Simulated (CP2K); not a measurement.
**AuF (SMILES [F][Au]): GFN1-xTB**

Aim: the energy change on altering one bond length of AuF at GFN1-xTB, from 2 runs. 

The results are computed with CP2K 2026.2.

7 further runs of the same task are left out: 5 that didn't finish, 2 set aside as unsound or not needed.

### 1 The system as given

AuF has 2 atoms, charge 0, and is taken as a singlet. As SMILES, `[F][Au]`. The coordinates come from a PBE0-D4/def2-TZVP relaxation.

Bond lengths: F1–Au2 1.939 Å.

### 2 A single-point energy at GFN1-xTB

qs.inp

```
&GLOBAL
  PROJECT qs
  RUN_TYPE ENERGY
  PRINT_LEVEL MEDIUM
&END

&FORCE_EVAL
  METHOD QUICKSTEP
  &DFT
    &QS
      METHOD XTB
      EPS_DEFAULT 1.0E-10
      &XTB
        GFN_TYPE 1
        CHECK_ATOMIC_CHARGES F
      &END
    &END
    &POISSON
      PERIODIC NONE
      POISSON_SOLVER ANALYTIC
    &END
    &SCF
      SCF_GUESS ATOMIC
      EPS_SCF 1.0E-06
      MAX_SCF 40
      &OT
        MINIMIZER CG
        PRECONDITIONER FULL_ALL
      &END
      &OUTER_SCF
        EPS_SCF 1.0E-06
        MAX_SCF 10
      &END
    &END
    &PRINT
      &MOMENTS
        PERIODIC F
        REFERENCE COM
        MAX_MOMENT 1
      &END
      &MO_CUBES
        NLUMO 3
        NHOMO -1
        WRITE_CUBE F
      &END
      &HIRSHFELD OFF
      &END
    &END
  &END
  &SUBSYS
    &CELL
      ABC 13.7 12.6 12.8
      PERIODIC NONE
    &END
    &COORD
      F      7.675000     6.002950     6.813300
      Au     6.025000     6.597050     5.986700
    &END
  &END
&END
```

Command:

```
$ OMP_NUM_THREADS=1 cp2k.psmp -i qs.inp > qs.out 2>&1
```

Output:

```text
CP2K| version string:                                       CP2K version 2026.2
[...]
 GLOBAL| Method name                                                        CP2K
[...]
 GLOBAL| Run type                                                         ENERGY
[...]
                             - Atoms:                                          2
[...]
                             - Spherical basis functions:                     13
[...]
 Number of electrons:                                                         18
[...]
     1 OT CG       0.15E+00    0.0     0.19854589        -8.8590286272 -8.86E+00
[...]
    18 OT CG       0.11E+00    0.0     0.00000026        -9.0447784868 -6.48E-12
  *** SCF run converged in    18 steps ***
[...]
 TB_DIPOLE| Moment [Debye]         -2.77809199       1.00028148      -1.39173990
 TB_DIPOLE| Derivative [a.u.]       0.00000000       0.00000000       0.00000000
[...]
 ENERGY| Total FORCE_EVAL ( QS ) energy [hartree]             -9.044778486777892
[...]
```

It took 0.5 s on 1 thread of Arm Neoverse V1, shared host.

### 3 The distorted shape at the same level

mol.inp

```
&GLOBAL
  PROJECT mol
  RUN_TYPE ENERGY
  PRINT_LEVEL MEDIUM
&END GLOBAL

&FORCE_EVAL
  METHOD QUICKSTEP
  &DFT
    &QS
      METHOD XTB
      EPS_DEFAULT 1.0E-10
      &XTB
        GFN_TYPE 1
        CHECK_ATOMIC_CHARGES F
      &END XTB
    &END QS
    &POISSON
      PERIODIC NONE
      POISSON_SOLVER ANALYTIC
    &END POISSON
    &SCF
      SCF_GUESS ATOMIC
      EPS_SCF 1.0E-06
      MAX_SCF 40
      &OT
        MINIMIZER CG
        PRECONDITIONER FULL_ALL
      &END OT
      &OUTER_SCF
        EPS_SCF 1.0E-06
        MAX_SCF 10
      &END OUTER_SCF
    &END SCF
    &PRINT
      &MOMENTS
        PERIODIC F
        REFERENCE COM
        MAX_MOMENT 1
      &END MOMENTS
      &MO_CUBES
        NLUMO 3
        NHOMO -1
        WRITE_CUBE F
      &END MO_CUBES
      &HIRSHFELD OFF
      &END HIRSHFELD
    &END PRINT
  &END DFT
  &SUBSYS
    &CELL
      ABC 14.5 12.9 13.2
      PERIODIC NONE
    &END CELL
    &COORD
      F      8.487494     6.004427     7.219947
      Au     6.012506     6.895573     5.980053
    &END COORD
  &END SUBSYS
&END FORCE_EVAL
```

Command:

```
$ OMP_NUM_THREADS=1 cp2k.psmp mol.inp > mol.out
```

Output:

```text
CP2K| version string:                                       CP2K version 2026.2
[...]
 GLOBAL| Method name                                                        CP2K
[...]
 GLOBAL| Run type                                                         ENERGY
[...]
                             - Atoms:                                          2
[...]
                             - Spherical basis functions:                     13
[...]
 Number of electrons:                                                         18
[...]
     1 OT CG       0.15E+00    0.0     0.11674545        -8.7782209253 -8.78E+00
[...]
    26 OT CG       0.72E-01    0.0     0.00000066        -8.9690305780 -1.15E-11
  *** SCF run converged in    26 steps ***
[...]
 TB_DIPOLE| Moment [Debye]         -3.70711248       1.33478565      -1.85715103
 TB_DIPOLE| Derivative [a.u.]       0.00000000       0.00000000       0.00000000
[...]
 ENERGY| Total FORCE_EVAL ( QS ) energy [hartree]             -8.969030577993991
[...]
```

It took 0.59 s on 1 thread of Arm Neoverse V1, shared host.

### 4 Outcome

Level: GFN1-xTB.

| quantity | value |
| --- | --- |
| first shape: total energy | -9.04478 Eh |
| first shape: dipole moment (from atomic charges alone) | 3.26 D |
| first shape: HOMO energy | -12.08 eV |
| first shape: dispersion energy | -0.46 kJ/mol |
| distorted shape: total energy | -8.96903 Eh |
| distorted shape: dipole moment (from atomic charges alone) | 4.36 D |
| distorted shape: HOMO energy | -13.29 eV |
| distorted shape: dispersion energy | -0.55 kJ/mol |
| energy change with the F1–Au2 bond stretched from 1.939 to 2.908 Å | 2.061 eV |

One bond (distorted shape) is far stretched, which a spin-restricted single reference describes badly. With the F1–Au2 bond stretched from 1.939 to 2.908 Å the energy rises by 2.06 eV (48 kcal/mol). The first shape isn't relaxed at this level, so the change isn't measured from a minimum. A restricted reference can't describe the breaking bond well at this length. The dipole (first shape) comes from point charges on the atoms alone, without atomic dipoles, so it is partial. The dipole (distorted shape) comes from point charges on the atoms alone, without atomic dipoles, so it is partial.
